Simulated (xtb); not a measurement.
# GaSiNH6O2 (SMILES [NH2][Ga]([OH])[O][SiH3]): GFN0-xTB

What is the energy change on altering one bond length of GaSiNH6O2 at GFN0-xTB? 

The results are computed with xtb 6.7.1.

16 further runs of the same task are left out: 16 set aside as unsound or not needed.

## Step 1: The system as given

GaSiNH6O2 has 11 atoms, charge 0, and is taken as a singlet. As SMILES, `[NH2][Ga]([OH])[O][SiH3]`. Geometry: a GFN2-xTB relaxation, a rough one for these elements and not checked as a minimum. This is one conformer, not always the lowest.

Bond lengths: N1–Ga2 1.837 Å, Ga2–O3 1.739 Å, Ga2–O4 1.747 Å, O4–Si5 1.625 Å, N1–H6 1.016 Å, N1–H7 1.016 Å, O3–H8 0.956 Å, Si5–H9 1.469 Å, Si5–H10 1.464 Å, Si5–H11 1.464 Å. Some angles: N1–Ga2–O3 120.1°, N1–Ga2–O4 119.7°, O3–Ga2–O4 120.1°, Ga2–O4–Si5 159.7°, Ga2–N1–H6 114.6°, Ga2–N1–H7 112.2°, Ga2–O3–H8 122.0°, O4–Si5–H9 109.8°, O4–Si5–H10 104.3°, O4–Si5–H11 106.7°.

## Step 2: Energy and forces at GFN0-xTB

Input file struc.tmol:

```
$coord
     -3.197378808344      3.488510015104      1.205985418214  n
     -1.385547194576      1.239830413106     -0.720080139789  ga
     -2.003695507202      0.949247226922     -3.933691695543  o
      0.876492771124     -0.690449234155      0.714524344982  o
      2.863558688429     -3.000620524248      1.102088275882  si
     -2.263438363032      4.158833666031      2.743561079515  h
     -3.846102889667      4.970811187261      0.173250091106  h
     -1.225525186342     -0.328831242946     -4.947567555928  h
      3.776315303885     -3.877415651552     -1.368558556715  h
      4.906730574375     -1.898059816835      2.605762250508  h
      1.498609508612     -5.011874935949      2.424726487769  h
$end
```

The run is started by

```
$ xtb struc.tmol --grad --gfn 0 -u 0 > out.txt 2> xtb.err
```

The log of the run:

```text
* xtb version 6.7.1
[...]
          :  # basis functions                  44          :
[...]
          :  # electrons                        30          :
[...]
 Zeroth order Hamiltonian       ...        0 min,  0.000 sec ( 11.841%)
[...]
         ::                     SUMMARY                     ::
         :::::::::::::::::::::::::::::::::::::::::::::::::::::
         :: total energy             -15.830636645294 Eh    ::
         :: gradient norm              0.040955863935 Eh/a0 ::
         :: HOMO-LUMO gap              4.291523471913 eV    ::
         ::.................................................::
         :: H0 energy                -15.734834765812 Eh    ::
         :: repulsion energy           0.115672562950 Eh    ::
         :: electrostat energy        -0.208766556341 Eh    ::
         :: -> Gsolv                   0.000000000000 Eh    ::
         ::    -> Gsasa                0.000000000000 Eh    ::
         ::    -> Gshift               0.000000000000 Eh    ::
         :: dispersion energy         -0.002707886092 Eh    ::
         :: short-range corr.         -0.000000000000 Eh    ::
         :: add. restraining           0.000000000000 Eh    ::
         :: total charge              -0.000000000000 e     ::
         :::::::::::::::::::::::::::::::::::::::::::::::::::::
[...]
        15        2.0000           -0.4334349             -11.7944 (HOMO)
        16                         -0.2757243              -7.5028 (LUMO)
[...]
     #   Z          covCN         q      C6AA      α(0)
     1   7 n        2.527    -1.035    52.576    10.853
     2  31 ga       2.382     0.883   230.205    33.226
     3   8 o        1.563    -0.572    24.401     6.678
     4   8 o        1.527    -0.565    24.287     6.659
     5  14 si       3.574     0.585   135.596    21.613
     6   1 h        0.862     0.351     0.580     1.193
     7   1 h        0.863     0.354     0.572     1.185
     8   1 h        0.810     0.273     0.808     1.412
     9   1 h        0.917    -0.100     5.554     3.686
    10   1 h        0.918    -0.086     5.089     3.528
    11   1 h        0.918    -0.087     5.140     3.546
[...]
     #   Z sym  total        # sym  WBO       # sym  WBO       # sym  WBO
 ---------------------------------------------------------------------------
     1   7 n    2.642 --     7 h    0.968     6 h    0.968     2 ga   0.644
     2  31 ga   2.104 --     3 o    0.771     1 n    0.644     4 o    0.630
     3   8 o    1.823 --     8 h    0.983     2 ga   0.771
     4   8 o    2.028 --     5 si   1.302     2 ga   0.630
     5  14 si   4.010 --     4 o    1.302    10 h    0.890    11 h    0.890
                             9 h    0.889
     6   1 h    0.976 --     1 n    0.968
     7   1 h    0.976 --     1 n    0.968
     8   1 h    0.982 --     3 o    0.983
     9   1 h    0.912 --     5 si   0.889
    10   1 h    0.913 --     5 si   0.890
    11   1 h    0.913 --     5 si   0.890
 ---------------------------------------------------------------------------
[...]
          | TOTAL ENERGY              -15.830636645294 Eh   |
          | GRADIENT NORM               0.040955863935 Eh/α |
          | HOMO-LUMO GAP               4.291523471913 eV   |
           -------------------------------------------------
[...]
```

Standard error:

```text
normal termination of xtb
```

It took 0.029 s on 1 thread of Intel Xeon 6975P-C (Granite Rapids), shared host.

## Step 3: The distorted shape, same level

Input file .CHRG:

```
0
```

Input file .UHF:

```
0
```

Input file geom.xyz:

```xyz
11
GaH6NO2Si
N     -1.89786900     2.18419500     0.90643200
Ga    -0.93908900     0.99424500    -0.11279800
O     -1.26619900     0.84047500    -1.81336800
O      0.25793100    -0.02721500     0.64636200
Si     1.30944100    -1.24970500     0.85145200
H     -1.40364900     2.53891500     1.72008200
H     -2.24115900     2.96859500     0.35993200
H     -0.64852000    -0.17401000    -2.61814000
H      1.79245100    -1.71368500    -0.45595800
H      2.39064100    -0.66625500     1.64716200
H      0.58714100    -2.31401500     1.55136200
```

The run is started by

```
$ xtb geom.xyz --json --gfn0 --grad > run.log
```

The log of the run:

```text
* xtb version 6.7.1
[...]
[WARNING] Please study the warnings concerning your input carefully
-1- prog_main_parseArguments: The use of '--gfn0' is discouraged, please use '--gfn 0' next time
########################################################################
[...]
          :  # basis functions                  44          :
[...]
          :  # electrons                        30          :
[...]
 Zeroth order Hamiltonian       ...        0 min,  0.000 sec ( 10.511%)
[...]
         ::                     SUMMARY                     ::
         :::::::::::::::::::::::::::::::::::::::::::::::::::::
         :: total energy             -15.781673730053 Eh    ::
         :: gradient norm              0.118232777449 Eh/a0 ::
         :: HOMO-LUMO gap              3.558384452976 eV    ::
         ::.................................................::
         :: H0 energy                -15.652345426075 Eh    ::
         :: repulsion energy           0.097243565531 Eh    ::
         :: electrostat energy        -0.223724130213 Eh    ::
         :: -> Gsolv                   0.000000000000 Eh    ::
         ::    -> Gsasa                0.000000000000 Eh    ::
         ::    -> Gshift               0.000000000000 Eh    ::
         :: dispersion energy         -0.002847739296 Eh    ::
         :: short-range corr.         -0.000000000000 Eh    ::
         :: add. restraining           0.000000000000 Eh    ::
         :: total charge               0.000000000000 e     ::
         :::::::::::::::::::::::::::::::::::::::::::::::::::::
[...]
        15        2.0000           -0.4339688             -11.8089 (HOMO)
        16                         -0.3032006              -8.2505 (LUMO)
[...]
     #   Z          covCN         q      C6AA      α(0)
     1   7 N        2.527    -1.026    52.092    10.803
     2  31 Ga       2.378     0.942   228.642    33.113
     3   8 O        0.822    -0.574    25.428     6.766
     4   8 O        1.527    -0.555    24.054     6.627
     5  14 Si       3.574     0.585   135.614    21.615
     6   1 H        0.862     0.350     0.583     1.196
     7   1 H        0.863     0.359     0.561     1.173
     8   1 H        0.065     0.172     3.109     3.223
     9   1 H        0.917    -0.090     5.239     3.580
    10   1 H        0.918    -0.081     4.939     3.476
    11   1 H        0.918    -0.082     4.961     3.484
[...]
     #   Z sym  total        # sym  WBO       # sym  WBO       # sym  WBO
 ---------------------------------------------------------------------------
     1   7 N    2.642 --     7 H    0.970     6 H    0.969     2 Ga   0.639
     2  31 Ga   2.165 --     3 O    0.803     1 N    0.639     4 O    0.620
     3   8 O    1.811 --     8 H    0.942     2 Ga   0.803
     4   8 O    2.023 --     5 Si   1.305     2 Ga   0.620
     5  14 Si   4.013 --     4 O    1.305    11 H    0.891    10 H    0.891
                             9 H    0.890
     6   1 H    0.976 --     1 N    0.969
     7   1 H    0.976 --     1 N    0.970
     8   1 H    0.994 --     3 O    0.942
     9   1 H    0.912 --     5 Si   0.890
    10   1 H    0.913 --     5 Si   0.891
    11   1 H    0.913 --     5 Si   0.891
 ---------------------------------------------------------------------------
[...]
          | TOTAL ENERGY              -15.781673730053 Eh   |
          | GRADIENT NORM               0.118232777449 Eh/α |
          | HOMO-LUMO GAP               3.558384452976 eV   |
           -------------------------------------------------
[...]
```

Standard error:

```text
normal termination of xtb
```

It took 0.029 s on 1 thread of Intel Xeon 6975P-C (Granite Rapids), shared host.

## Step 4: Summary of results

At GFN0-xTB:

| quantity | value |
| --- | --- |
| first shape: total energy | -15.83064 Eh |
| first shape: dipole moment | 1.78 D |
| first shape: HOMO energy | -11.79 eV |
| first shape: LUMO energy | -7.50 eV |
| first shape: HOMO–LUMO gap | 4.29 eV |
| first shape: dispersion energy | -7.11 kJ/mol |
| first shape: largest force on an atom | 1.540 eV/Å |
| first shape: mean polarisability (D4 model) | 93.6 bohr³ |
| distorted shape: total energy | -15.78167 Eh |
| distorted shape: dipole moment | 1.78 D |
| distorted shape: HOMO energy | -11.81 eV |
| distorted shape: LUMO energy | -8.25 eV |
| distorted shape: HOMO–LUMO gap | 3.56 eV |
| distorted shape: dispersion energy | -7.48 kJ/mol |
| distorted shape: largest force on an atom | 4.058 eV/Å |
| distorted shape: mean polarisability (D4 model) | 95.1 bohr³ |
| energy change with the O3–H8 bond stretched from 0.956 to 1.435 Å | 1.332 eV |

In words: With the O3–H8 bond stretched from 0.956 to 1.435 Å the energy rises by 1.33 eV (31 kcal/mol). The first shape isn't relaxed at this level, so the change isn't measured from a minimum. The largest force (first shape) is 1.54 eV/Å: the shape isn't a stationary point for this species at this level.
